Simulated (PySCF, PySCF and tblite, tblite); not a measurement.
# C₅H₈N₂: a path driven as rotation about a bond, and NMR exchange, part 2 of 2

PySCF and tblite. Atoms count from 0.

## 8. Shieldings: PBE0/pcSseg-1

What the job is given:

```
{"job": {"kind": "nmr", "xc": "PBE0", "basis": "pcSseg-1", "pop": false}, "charge": 0, "multiplicity": 1}
C     -1.386515    -0.532064     1.483122
N     -0.764707     0.243388     0.423644
C     -1.404907     1.537416     0.262033
C      0.618796     0.403914     0.674907
C      1.536882    -0.079844    -0.158729
C      2.916884     0.066753     0.068937
N      4.043987     0.182175     0.247564
H     -2.434515    -0.686904     1.231329
H     -0.894361    -1.501388     1.548579
H     -1.327187    -0.037330     2.464846
H     -2.452584     1.378036     0.011899
H     -1.347594     2.157935     1.169578
H     -0.925471     2.070202    -0.557911
H      0.913255     0.941260     1.581132
H      1.248479    -0.611284    -1.055030
```

The program printed:

```text
coarse grid: 12520 points
cycle   1  E = -304.2995594544  dE =  9.046e-01  |g| = 4.464e-01  |ddm| = 3.483e+00
cycle   2  E = -304.1790601647  dE =  1.205e-01  |g| = 8.667e-01  |ddm| = 1.188e+00
cycle   3  E = -304.3469630906  dE = -1.679e-01  |g| = 1.327e-01  |ddm| = 7.773e-01
cycle   4  E = -304.3508017507  dE = -3.839e-03  |g| = 4.008e-02  |ddm| = 1.306e-01
cycle   5  E = -304.3511413494  dE = -3.396e-04  |g| = 1.371e-02  |ddm| = 4.005e-02
cycle   6  E = -304.3511798784  dE = -3.853e-05  |g| = 3.876e-03  |ddm| = 1.233e-02
cycle   7  E = -304.3511832955  dE = -3.417e-06  |g| = 1.366e-03  |ddm| = 4.212e-03
final grid: 121000 points
cycle   8  E = -304.3917174762  dE = -2.824e-05  |g| = 8.173e-03  |ddm| = 3.020e-02
cycle   9  E = -304.3917081444  dE =  9.332e-06  |g| = 1.013e-02  |ddm| = 1.689e-02
cycle  10  E = -304.3917338950  dE = -2.575e-05  |g| = 2.023e-03  |ddm| = 1.046e-02
cycle  11  E = -304.3917349147  dE = -1.020e-06  |g| = 2.203e-04  |ddm| = 1.725e-03
cycle  12  E = -304.3917349238  dE = -9.158e-09  |g| = 1.029e-04  |ddm| = 2.571e-04
cycle  13  E = -304.3917349253  dE = -1.496e-09  |g| = 5.976e-05  |ddm| = 1.083e-04
cycle  14  E = -304.3917349260  dE = -7.196e-10  |g| = 1.614e-05  |ddm| = 4.738e-05
converged SCF energy = -304.3917349260

GIAO shielding tensors (ppm)
atom      isotropic    diamagn.    paramagn.     s11        s22        s33       span
  0 C      140.063     246.852    -106.789    114.630    121.512    184.046     69.416
  1 N      203.696     321.067    -117.371    162.108    216.642    232.339     70.232
  2 C      140.067     246.851    -106.783    114.638    121.504    184.060     69.421
  3 C       11.608     255.299    -243.691   -109.243     31.875    112.193    221.437
  4 C       79.905     252.285    -172.380    -25.306    111.955    153.066    178.372
  5 C       65.287     258.679    -193.392    -48.896    -48.568    293.327    342.223
  6 N      -54.331     339.631    -393.963   -206.835   -192.919    236.760    443.596
  7 H       29.111      29.920      -0.810     25.259     26.621     35.453     10.195
  8 H       29.282      30.257      -0.975     24.910     27.302     35.634     10.724
  9 H       29.783      29.455       0.327     26.823     27.432     35.093      8.270
 10 H       29.111      29.922      -0.811     25.257     26.621     35.455     10.197
 11 H       29.784      29.456       0.328     26.824     27.432     35.094      8.270
 12 H       29.283      30.257      -0.974     24.913     27.303     35.634     10.722
 13 H       25.219      31.955      -6.736     22.125     24.781     28.751      6.626
 14 H       26.024      30.914      -4.890     23.217     25.113     29.741      6.524
```

Wall time 16 s (1 thread of Intel Xeon Platinum 8488C, shared host); peak memory 0.75 GiB.

Key values: HOMO -7.11 eV, LUMO -1.42 eV; dipole 4.76 D.

## 9. Single-point energy, saddle of leg 1: PBE0/pcSseg-1

What the job is given:

```
{"job": {"kind": "sp", "xc": "PBE0", "basis": "pcSseg-1", "pop": false}, "charge": 0, "multiplicity": 1}
C     -1.241925     0.964585    -0.717988
N     -0.770119     0.266961     0.464269
C     -1.224826    -1.110878     0.507646
C      0.634105     0.384556     0.643051
C      1.561882    -0.096189    -0.186872
C      2.938751     0.057753     0.052037
N      4.064082     0.178236     0.238407
H     -2.331047     0.980602    -0.694669
H     -0.876639     1.990142    -0.693198
H     -0.920033     0.496985    -1.660462
H     -2.313690    -1.111306     0.546938
H     -0.906806    -1.704916    -0.362191
H     -0.842267    -1.581684     1.412019
H      0.925821     0.917335     1.542470
H      1.302712    -0.632182    -1.091459
```

The program printed:

```text
coarse grid: 12520 points
cycle   1  E = -304.2934138555  dE =  9.028e-01  |g| = 4.476e-01  |ddm| = 3.484e+00
cycle   2  E = -304.1687458415  dE =  1.247e-01  |g| = 8.771e-01  |ddm| = 1.246e+00
cycle   3  E = -304.3414837986  dE = -1.727e-01  |g| = 1.304e-01  |ddm| = 8.144e-01
cycle   4  E = -304.3451909334  dE = -3.707e-03  |g| = 3.868e-02  |ddm| = 1.237e-01
cycle   5  E = -304.3455099633  dE = -3.190e-04  |g| = 1.176e-02  |ddm| = 3.848e-02
cycle   6  E = -304.3455382283  dE = -2.827e-05  |g| = 3.702e-03  |ddm| = 1.250e-02
cycle   7  E = -304.3455412486  dE = -3.020e-06  |g| = 1.361e-03  |ddm| = 3.804e-03
final grid: 121000 points
cycle   8  E = -304.3857062281  dE = -3.327e-05  |g| = 8.583e-03  |ddm| = 3.128e-02
cycle   9  E = -304.3856949139  dE =  1.131e-05  |g| = 1.080e-02  |ddm| = 1.923e-02
cycle  10  E = -304.3857243449  dE = -2.943e-05  |g| = 2.202e-03  |ddm| = 1.203e-02
cycle  11  E = -304.3857255539  dE = -1.209e-06  |g| = 2.521e-04  |ddm| = 1.959e-03
cycle  12  E = -304.3857255674  dE = -1.349e-08  |g| = 7.969e-05  |ddm| = 3.110e-04
cycle  13  E = -304.3857255687  dE = -1.326e-09  |g| = 2.675e-05  |ddm| = 9.094e-05
cycle  14  E = -304.3857255688  dE = -1.414e-10  |g| = 7.511e-06  |ddm| = 2.980e-05
converged SCF energy = -304.3857255688
```

Wall time 7.8 s (1 thread of Intel Xeon Platinum 8488C, shared host); peak memory 0.59 GiB.

Key values: HOMO -6.93 eV, LUMO -1.54 eV; dipole 4.51 D.

## 10. Kinetics and line shapes

What the job is given:

```
{"job": {"smiles": "CN(C)C=CC#N", "charge": 0, "mult": 1, "motion": "rotation", "what": "enamine", "atoms": [3, 1], "drives": [{"terms": [["t", [4, 3, 1, 0], 0.25], ["t", [4, 3, 1, 2], 0.25], ["t", [13, 3, 1, 0], 0.25], ["t", [13, 3, 1, 2], 0.25]], "by": 180, "n": 12}], "flip": [3, 1], "study": "path", "level": {"kind": "nmr", "xc": "PBE0", "basis": "pcSseg-1"}, "fields": [90, 270, 900], "first": 1, "seed": 219, "kind": "path"}, "charge": 0, "multiplicity": 1}
C     -1.521920     1.166905    -0.442218
N     -0.600590     0.173634     0.044316
C     -1.086330    -1.182625     0.093573
C      0.724924     0.432532     0.099117
C      1.717472    -0.462385     0.292478
C      3.045579    -0.043661     0.392724
N      4.144711     0.287151     0.470028
H     -2.428200     1.163172     0.167670
H     -1.069110     2.154325    -0.384060
H     -1.805438     0.974294    -1.483552
H     -2.163309    -1.170041     0.251158
H     -0.873695    -1.727682    -0.833223
H     -0.622206    -1.712391     0.925538
H      0.983391     1.479986     0.008725
H      1.550310    -1.525225     0.375815
```

The program printed:

```text
stationary points (kcal/mol above the start)
  n  kind          group   xTB      DFT    lowest mode
  0  minimum      C1       0.00     0.00      92.7
  1  saddle       Cs      14.31    16.68    -228.2
  2  saddle       Cs      12.30    13.14    -155.5
  3  minimum      C1       0.00     0.00      91.4

GFN2-xTB energies: T/K, barrier G, reaction G (kcal/mol), k forward, k back (1/s)
 150.00    11.90    -0.00   1.42e-05    1.4e-05
 200.00    12.05    -0.00      0.288      0.285
 250.00    12.21    -0.00        113        112
 298.15    12.38    -0.00   5.44e+03   5.39e+03
 350.00    12.57    -0.00   1.09e+05   1.08e+05
 400.00    12.76    -0.00   9.57e+05   9.51e+05
 500.00    13.17    -0.00   2.07e+07   2.06e+07

PBE0/pcSseg-1 + D3(BJ) energies: T/K, barrier G, reaction G (kcal/mol), k forward, k back (1/s)
 150.00    12.75    -0.00   8.27e-07   8.14e-07
 200.00    12.89    -0.00     0.0339     0.0335
 250.00    13.05    -0.01       20.2         20
 298.15    13.22    -0.00   1.26e+03   1.25e+03
 350.00    13.42    -0.00   3.08e+04   3.06e+04
 400.00    13.61    -0.00   3.09e+05   3.07e+05
 500.00    14.02    -0.00      8e+06   7.97e+06
```

Barriers by level (kcal/mol; entropies in cal/(mol K)). Zero-point and thermal terms come from xTB in every row. ΔG‡ leaves symmetry out; the rate counts one path and all 2 saddles; effective ΔG‡, where given, is the barrier that would give that rate by Eyring's equation alone:

| level | ΔE‡ | with zero-point | ΔH‡ | ΔS‡ | ΔG‡ (298 K) | ΔE of reaction | k at 298 K (1/s) | effective ΔG‡ |
| --- | --- | --- | --- | --- | --- | --- | --- | --- |
| GFN2-xTB | 12.30 | 11.68 | 11.08 | -4.3 | 12.38 | 0.00 | 5.4e+03 | 12.36 |
| PBE0/pcSseg-1 + D3(BJ) | 13.14 | 12.52 | 11.93 | -4.3 | 13.22 | 0.00 | 1.3e+03 | 13.22 |

Sites that the driver pairs across this motion, and where their lines would merge (no couplings; faster rotations, inversion at nitrogen or exchange between molecules can average them sooner):

| nucleus | sites: shielding (ppm) | proton frequency (MHz) | spread (Hz) | coalescence (K) | lines at 298 K |
| --- | --- | --- | --- | --- | --- |
| 13C | C0: 140.9; C2: 150.4 | 90 | 214 | 285 | 1 |
| 13C | C0: 140.9; C2: 150.4 | 270 | 643 | 300 | 2 |
| 13C | C0: 140.9; C2: 150.4 | 900 | 2144 | 318 | 2 |
| 1H | H7, H8, H9: 28.70; H10, H11, H12: 29.05 | 90 | 31 | 263 | 1 |
| 1H | H7, H8, H9: 28.70; H10, H11, H12: 29.05 | 270 | 94 | 275 | 1 |
| 1H | H7, H8, H9: 28.70; H10, H11, H12: 29.05 | 900 | 313 | 290 | 1 |

## 11. Nudged elastic band

What the job is given:

```
{"job": {"images": 3, "climb": false, "steps": 60, "xc": "GFN2-xTB", "basis": "xTB", "kind": "neb"}, "charge": 0, "multiplicity": 1}
C     -1.521920     1.166905    -0.442218
N     -0.600590     0.173634     0.044316
C     -1.086330    -1.182625     0.093573
C      0.724924     0.432532     0.099117
C      1.717472    -0.462385     0.292478
C      3.045579    -0.043661     0.392724
N      4.144711     0.287151     0.470028
H     -2.428200     1.163172     0.167670
H     -1.069110     2.154325    -0.384060
H     -1.805438     0.974294    -1.483552
H     -2.163309    -1.170041     0.251158
H     -0.873695    -1.727682    -0.833223
H     -0.622206    -1.712391     0.925538
H      0.983391     1.479986     0.008725
H      1.550310    -1.525225     0.375815
```

The program printed:

```text
image   E - E0 / eV
  0       0.0000
  1       0.6239
  2       0.0000
```

This input is unsound on purpose: too few images.

The highest point is number 1, 14.4 kcal/mol above the first.

## 12. What came out

What follows sums up all 2 parts.

| quantity | value |
| --- | --- |
| barrier (PBE0/pcSseg-1 + D3(BJ)) | ΔE‡ 13.1, ΔG‡(298 K) 13.2 kcal/mol |
| barrier (GFN2-xTB) | ΔE‡ 12.3 kcal/mol |
| rate at 298 K | 1.3e+03 s⁻¹ |
| end of the path | the start, renumbered or mirrored |
| coalescence of 13C C0 | 318 K at 900 MHz |

In words: DFT puts the top 13.1 kcal/mol above the start (xTB: 12.3); the rate from the DFT barrier is 1.3e+03 s⁻¹ at 298 K. An error of 1.4 kcal/mol changes that rate tenfold. The 13C lines of C0 and its partners, 2144 Hz apart at 900 MHz, merge at 318 K, so by this path alone the exchange at 298 K is intermediate, with broad lines, for them; other paths were not followed.
